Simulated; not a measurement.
# Nb2WCl3: what a guessed cell relaxes into, part 3 of 4

Aim: relax a trial structure of Nb2WCl3 and see where it ends.

DFT PBE, scalar-relativistic, plane waves, PAW. Earlier steps stand in the parts before.

### Step 4. Coarse relaxation, continued

The end of the coarse run is made exact in the group found at a tolerance of 0.06 Å and reduced to its primitive cell. The moments had died out, so spin is switched off.

The input, input.yaml:

```yaml
crystal:
  lattice:
    - [4.5076530263, 0.0, 0.0]
    - [-2.2538265132, 3.9037420322, 0.0]
    - [0.0, 0.0, 5.4736967825]
  atoms:
    - { symbol: Nb, position: [0.3333333333, 0.6666666667, 0.2745398531] }
    - { symbol: Nb, position: [0.6666666667, 0.3333333333, 0.7254601469] }
    - { symbol: W, position: [0.0, 0.0, 0.0] }
    - { symbol: Cl, position: [0.3333333333, 0.6666666667, 0.8172447913] }
    - { symbol: Cl, position: [0.6666666667, 0.3333333333, 0.1827552087] }
    - { symbol: Cl, position: [0.0, 0.0, 0.5] }
basis:
  ecutwfc: 420
kpoints:
  mp_grid: { grid: [6, 6, 4] }
hamiltonian:
  xc: pbe
scf:
  occupations: { method: gaussian, width: 0.1 }
  lower_state_search: "off"
output:
  forces: true
  stress: true
  eigenvalues: true
relax:
  adjacent_minimum: "off"
  f_tol: 0.04
  max_steps: 70
  cell: { stress_tol: 0.4 }
```

Launch:

```sh
dft run input.yaml --threads 1 --pin off --max-ram 2560MiB --backend cpu --events-out ev --progress --plain --runs-dir out
```

The program printed, cut to the lines that bear on the results:

```text
[...]
relax step  18: F+E_penalty+E_count = -22727.20696523 eV  Δ(F+E_penalty+E_count) = -5.566e-5 eV  max|allowed force component| = 1.308e-3 eV/Å  Δτ_max = 0.0000 Å  P = +0.049 GPa  Ω = 112.784 Å³  stress off target by 7.97e-2 GPa  SCF on the basis re-selected at this cell (its energy is not [...]
SCF converged after 7 iterations
Free energy (F): -22727.206965 eV
[...]
E sigma→0 (E₀):  -22727.194528 eV
[...]
    - { symbol: Nb, position: [0.6666666666666667, 0.3333333333333333, 0.9999868689997259] }
    - { symbol: W, position: [-1.3491038019013644e-35, 5.550241715691684e-35, 3.274839040360564e-18] }
    - { symbol: Cl, position: [0.3333333333333333, 0.6666666666666667, 0.49999281236702087] }
    - { symbol: Cl, position: [0.6666666666666667, 0.3333333333333333, 0.5000071876329792] }
    - { symbol: Cl, position: [1.861261686809252e-35, 2.158427333874851e-34, 0.5000000000000001] }
```

It took 3.3 min on 1 thread of Arm Neoverse N1, shared host; peak memory 0.42 GiB.

(Part 3 of 4 ends here.)
